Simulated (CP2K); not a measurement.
**SiNH3ClO (SMILES [NH][SiH](O)Cl) at UB3LYP/6-31G(d) (spherical functions)**

What is the energy change on altering one bond length of SiNH3ClO at UB3LYP/6-31G* (spherical functions)? 

The calculation is run with CP2K 2026.2.

2 further runs of the same task are left out: 2 that didn't finish. Runs told in other sessions of the task aren't counted.

## (1) The structure to begin with

The species is SiNH3ClO (7 atoms), meant as a doublet with charge 0. As SMILES, `[NH][SiH](O)Cl`. Geometry: relaxed at PBE0-D4/def2-TZVP. This is one conformer, not always the lowest.

Bond lengths: N1–Si2 1.738 Å, Si2–O3 1.624 Å, Si2–Cl4 2.056 Å, N1–H5 1.022 Å, Si2–H6 1.475 Å, O3–H7 0.960 Å. Angles: N1–Si2–O3 110.0°, N1–Si2–Cl4 103.5°, O3–Si2–Cl4 112.0°, N1–Si2–H6 116.4°, O3–Si2–H6 106.1°, Cl4–Si2–H6 109.1°, Si2–N1–H5 114.8°, Si2–O3–H7 118.0°.

## (2) The energy at UB3LYP/6-31G(d) (spherical functions)

Input file run.inp:

```
&FORCE_EVAL
  METHOD Quickstep
  &DFT
    BASIS_SET_FILE_NAME ./6_31gs.basis
    POTENTIAL_FILE_NAME POTENTIAL
    MULTIPLICITY 2
    LSD T
    &QS
      METHOD GAPW
      EPS_DEFAULT 1.0E-10
    &END QS
    &MGRID
      CUTOFF 280
      REL_CUTOFF 50
      NGRIDS 4
    &END MGRID
    &POISSON
      PERIODIC NONE
      POISSON_SOLVER MULTIPOLE
    &END POISSON
    &SCF
      SCF_GUESS ATOMIC
      EPS_SCF 1.0E-06
      MAX_SCF 60
      ADDED_MOS 3
      &DIAGONALIZATION
        ALGORITHM STANDARD
      &END DIAGONALIZATION
      &MIXING
        METHOD DIRECT_P_MIXING
        ALPHA 0.4
      &END MIXING
    &END SCF
    &XC
      &XC_FUNCTIONAL
        &HYB_GGA_XC_B3LYP
        &END HYB_GGA_XC_B3LYP
      &END XC_FUNCTIONAL
      &HF
        FRACTION 0.2
        &SCREENING
          EPS_SCHWARZ 1.0E-10
        &END SCREENING
        &MEMORY
          MAX_MEMORY 1050
        &END MEMORY
      &END HF
    &END XC
    &PRINT
      &MOMENTS
        PERIODIC F
        REFERENCE COM
        MAX_MOMENT 1
      &END MOMENTS
      &MO ON
        ENERGIES T
        OCCUPATION_NUMBERS T
        NDIGITS 6
        &EACH
          QS_SCF 0
        &END EACH
        ADD_LAST NUMERIC
      &END MO
      &LOWDIN ON
      &END LOWDIN
      &HIRSHFELD OFF
      &END HIRSHFELD
    &END PRINT
  &END DFT
  &SUBSYS
    &CELL
      ABC 10.3 10.3 9.6
      PERIODIC NONE
    &END CELL
    &COORD
      N     -0.309900     1.111500    -0.879100
      Si    -0.073900    -0.114300     0.330400
      O      1.465600    -0.630300     0.304800
      Cl    -1.390000    -1.593900    -0.221000
      H     -1.151500     1.677300    -0.756300
      H     -0.348600     0.280200     1.724700
      H      1.869600    -0.798400    -0.549200
    &END COORD
    &TOPOLOGY
      &CENTER_COORDINATES
      &END CENTER_COORDINATES
    &END TOPOLOGY
    &KIND N
      BASIS_SET 6-31Gs
      POTENTIAL ALL
      LEBEDEV_GRID 194
      RADIAL_GRID 100
    &END KIND
    &KIND Si
      BASIS_SET 6-31Gs
      POTENTIAL ALL
      LEBEDEV_GRID 194
      RADIAL_GRID 100
    &END KIND
    &KIND O
      BASIS_SET 6-31Gs
      POTENTIAL ALL
      LEBEDEV_GRID 194
      RADIAL_GRID 100
    &END KIND
    &KIND Cl
      BASIS_SET 6-31Gs
      POTENTIAL ALL
      LEBEDEV_GRID 194
      RADIAL_GRID 100
    &END KIND
    &KIND H
      BASIS_SET 6-31Gs
      POTENTIAL ALL
      LEBEDEV_GRID 194
      RADIAL_GRID 100
    &END KIND
  &END SUBSYS
&END FORCE_EVAL

&GLOBAL
  PROJECT_NAME run
  RUN_TYPE ENERGY
  PRINT_LEVEL MEDIUM
&END GLOBAL
```

Started as:

```bash
$ OMP_NUM_THREADS=1 cp2k.psmp -i run.inp -o run.out
```

The program printed:

```text
CP2K| version string:                                       CP2K version 2026.2
[...]
 GLOBAL| Method name                                                        CP2K
[...]
 GLOBAL| Run type                                                         ENERGY
[...]
 DFT| Spin unrestricted (spin-polarized) Kohn-Sham calculation               UKS
 DFT| Multiplicity                                                             2
[...]
 DFT| Charge                                                                   0
[...]
 FUNCTIONAL| HYB_GGA_XC_B3LYP:
[...]
 QS| Method:                                                                GAPW
[...]
 QS| Density cutoff [a.u.]:                                                140.0
[...]
 QS| Relative density cutoff [a.u.]:                                        25.0
[...]
                             - Atoms:                                          7
[...]
                             - Spherical basis functions:                     70
[...]
 Number of electrons:                                                         25
[...]
     1 P_Mix/Diag. 0.40E+00    6.5     0.25574632      -881.9594773615 -8.82E+02
[...]
    25 DIIS/Diag.  0.80E-06    2.2     0.00000082      -881.5000588644 -1.69E-11
  *** SCF run converged in    25 steps ***
[...]
  Overlap energy of the core charge distribution:               0.00000030412661
  Self energy of the core charge distribution:               -449.44395248909814
  Core Hamiltonian energy:                                   -439.51177573812527
  Hartree energy:                                             119.22821442188166
  Exchange-correlation energy:                                -13.48372642303584
  Hartree-Fock Exchange energy:                               -12.78720524694130
[...]
  Ideal and single determinant S**2 :                    0.750000       0.752950
[...]
                     Mulliken Population Analysis
 #  Atom  Element  Kind  Atomic population (alpha,beta) Net charge  Spin moment
       1     N        1         4.263330     3.281043    -0.544374     0.982287
       2     Si       2         6.610594     6.622027     0.767379    -0.011433
       3     O        3         4.339062     4.330319    -0.669380     0.008743
       4     Cl       4         8.650617     8.607012    -0.257628     0.043605
       5     H        5         0.319635     0.353109     0.327256    -0.033475
       6     H        5         0.537892     0.527386    -0.065279     0.010506
       7     H        5         0.278870     0.279104     0.442026    -0.000234
 # Total charge and spin       25.000000    24.000000     0.000000     1.000000
[...]
  Dipole moment [Debye]
    X=  0.3377984E-01 Y=  0.1214071E+01 Z= -0.1066467E+00  Total=      1.2192145
 ENERGY| Total FORCE_EVAL ( QS ) energy [hartree]           -881.500058864413177
[...]
```

Run time: 61 s. Hardware: 1 thread of Arm Neoverse V2, shared host; peak memory 0.72 GiB.

## (3) The distorted shape, same level

Input file molecule.xyz:

```xyz
7

N      0.110918     0.828588    -0.940503
Si     0.346918    -0.397212     0.268997
O      1.886418    -0.913212     0.243397
Cl    -0.969182    -1.876812    -0.282403
H     -1.151500     1.677300    -0.756300
H      0.072218    -0.002712     1.663297
H      2.290418    -1.081312    -0.610603
```

Input file mol.inp:

```
&GLOBAL
   PROJECT_NAME mol
   RUN_TYPE ENERGY
   PRINT_LEVEL MEDIUM
&END

&FORCE_EVAL
   METHOD QS
   &DFT
      BASIS_SET_FILE_NAME ./6_31gs.basis
      POTENTIAL_FILE_NAME POTENTIAL
      MULTIPLICITY 2
      UKS T
      &QS
         METHOD GAPW
         EPS_DEFAULT 1.0E-10
      &END
      &MGRID
         CUTOFF 280
         REL_CUTOFF 50
         NGRIDS 4
      &END
      &POISSON
         PERIODIC NONE
         POISSON_SOLVER MULTIPOLE
      &END
      &SCF
         SCF_GUESS ATOMIC
         EPS_SCF 1.0E-06
         MAX_SCF 60
         ADDED_MOS 3
         &DIAGONALIZATION
            ALGORITHM STANDARD
         &END
         &MIXING
            METHOD DIRECT_P_MIXING
            ALPHA 0.4
         &END
      &END
      &XC
         &XC_FUNCTIONAL
            &HYB_GGA_XC_B3LYP
            &END
         &END
         &HF
            FRACTION 0.2
            &SCREENING
               EPS_SCHWARZ 1.0E-10
            &END
            &MEMORY
               MAX_MEMORY 1050
            &END
         &END
      &END
      &PRINT
         &MOMENTS
            PERIODIC F
            REFERENCE COM
            MAX_MOMENT 1
         &END
         &MO ON
            ENERGIES T
            OCCUPATION_NUMBERS T
            NDIGITS 6
            &EACH
               QS_SCF 0
            &END
            ADD_LAST NUMERIC
         &END
         &LOWDIN ON
         &END
         &HIRSHFELD OFF
         &END
      &END
   &END
   &SUBSYS
      &CELL
         ABC 10.4 10.6 9.6
         PERIODIC NONE
      &END
      &TOPOLOGY
         COORD_FILE_NAME molecule.xyz
         COORD_FILE_FORMAT XYZ
         &CENTER_COORDINATES
         &END
      &END
      &KIND N
         BASIS_SET 6-31Gs
         POTENTIAL ALL
         LEBEDEV_GRID 194
         RADIAL_GRID 100
      &END
      &KIND Si
         BASIS_SET 6-31Gs
         POTENTIAL ALL
         LEBEDEV_GRID 194
         RADIAL_GRID 100
      &END
      &KIND O
         BASIS_SET 6-31Gs
         POTENTIAL ALL
         LEBEDEV_GRID 194
         RADIAL_GRID 100
      &END
      &KIND Cl
         BASIS_SET 6-31Gs
         POTENTIAL ALL
         LEBEDEV_GRID 194
         RADIAL_GRID 100
      &END
      &KIND H
         BASIS_SET 6-31Gs
         POTENTIAL ALL
         LEBEDEV_GRID 194
         RADIAL_GRID 100
      &END
   &END
&END
```

Started as:

```bash
$ OMP_NUM_THREADS=1 cp2k.psmp -i mol.inp > mol.out 2>&1
```

The program printed:

```text
CP2K| version string:                                       CP2K version 2026.2
[...]
 GLOBAL| Method name                                                        CP2K
[...]
 GLOBAL| Run type                                                         ENERGY
[...]
 DFT| Spin unrestricted (spin-polarized) Kohn-Sham calculation               UKS
 DFT| Multiplicity                                                             2
[...]
 DFT| Charge                                                                   0
[...]
 FUNCTIONAL| HYB_GGA_XC_B3LYP:
[...]
 QS| Method:                                                                GAPW
[...]
 QS| Density cutoff [a.u.]:                                                140.0
[...]
 QS| Relative density cutoff [a.u.]:                                        25.0
[...]
                             - Atoms:                                          7
[...]
                             - Spherical basis functions:                     70
[...]
 Number of electrons:                                                         25
[...]
     1 P_Mix/Diag. 0.40E+00    6.4     0.25572922      -881.7709371480 -8.82E+02
[...]
    28 DIIS/Diag.  0.17E-05    2.2     0.00000086      -881.4242360531 -2.16E-12
  *** SCF run converged in    28 steps ***
[...]
  Overlap energy of the core charge distribution:               0.00000015858822
  Self energy of the core charge distribution:               -449.44395248909814
  Core Hamiltonian energy:                                   -439.86811056766987
  Hartree energy:                                             119.55544235603473
  Exchange-correlation energy:                                -13.38174027237288
  Hartree-Fock Exchange energy:                               -12.75470775209314
[...]
  Ideal and single determinant S**2 :                    0.750000       0.762956
[...]
                     Mulliken Population Analysis
 #  Atom  Element  Kind  Atomic population (alpha,beta) Net charge  Spin moment
       1     N        1         4.239940     3.186736    -0.426676     1.053203
       2     Si       2         6.611435     6.617447     0.771118    -0.006012
       3     O        3         4.337731     4.326971    -0.664703     0.010760
       4     Cl       4         8.649551     8.606882    -0.256433     0.042669
       5     H        5         0.344814     0.455863     0.199323    -0.111050
       6     H        5         0.537915     0.527136    -0.065051     0.010780
       7     H        5         0.278614     0.278965     0.442421    -0.000351
 # Total charge and spin       25.000000    24.000000    -0.000000     1.000000
[...]
  Dipole moment [Debye]
    X=  0.2151124E+00 Y=  0.1053466E+01 Z= -0.8711146E-01  Total=      1.0787272
 ENERGY| Total FORCE_EVAL ( QS ) energy [hartree]           -881.424236053096820
[...]
```

Run time: 67 s. Hardware: 1 thread of Arm Neoverse V2, shared host; peak memory 0.73 GiB.

## (4) Summary of results

At UB3LYP/6-31G* (spherical functions):

```
                                                         quantity          value
                                        first shape: total energy  -881.50006 Eh
                                       first shape: dipole moment         1.22 D
                  first shape: HOMO energy (highest over α and β)       -7.86 eV
                   first shape: LUMO energy (lowest over α and β)       -3.98 eV
                                                first shape: ⟨S²⟩          0.753
                                    distorted shape: total energy  -881.42424 Eh
                                   distorted shape: dipole moment         1.08 D
              distorted shape: HOMO energy (highest over α and β)       -7.81 eV
               distorted shape: LUMO energy (lowest over α and β)       -3.87 eV
                                            distorted shape: ⟨S²⟩          0.763
energy change with the N1–H5 bond stretched from 1.022 to 1.532 Å       2.063 eV
```

In words: With the N1–H5 bond stretched from 1.022 to 1.532 Å the energy rises by 2.06 eV (199 kJ/mol). The first shape isn't relaxed at this level, so the change isn't measured from a minimum.
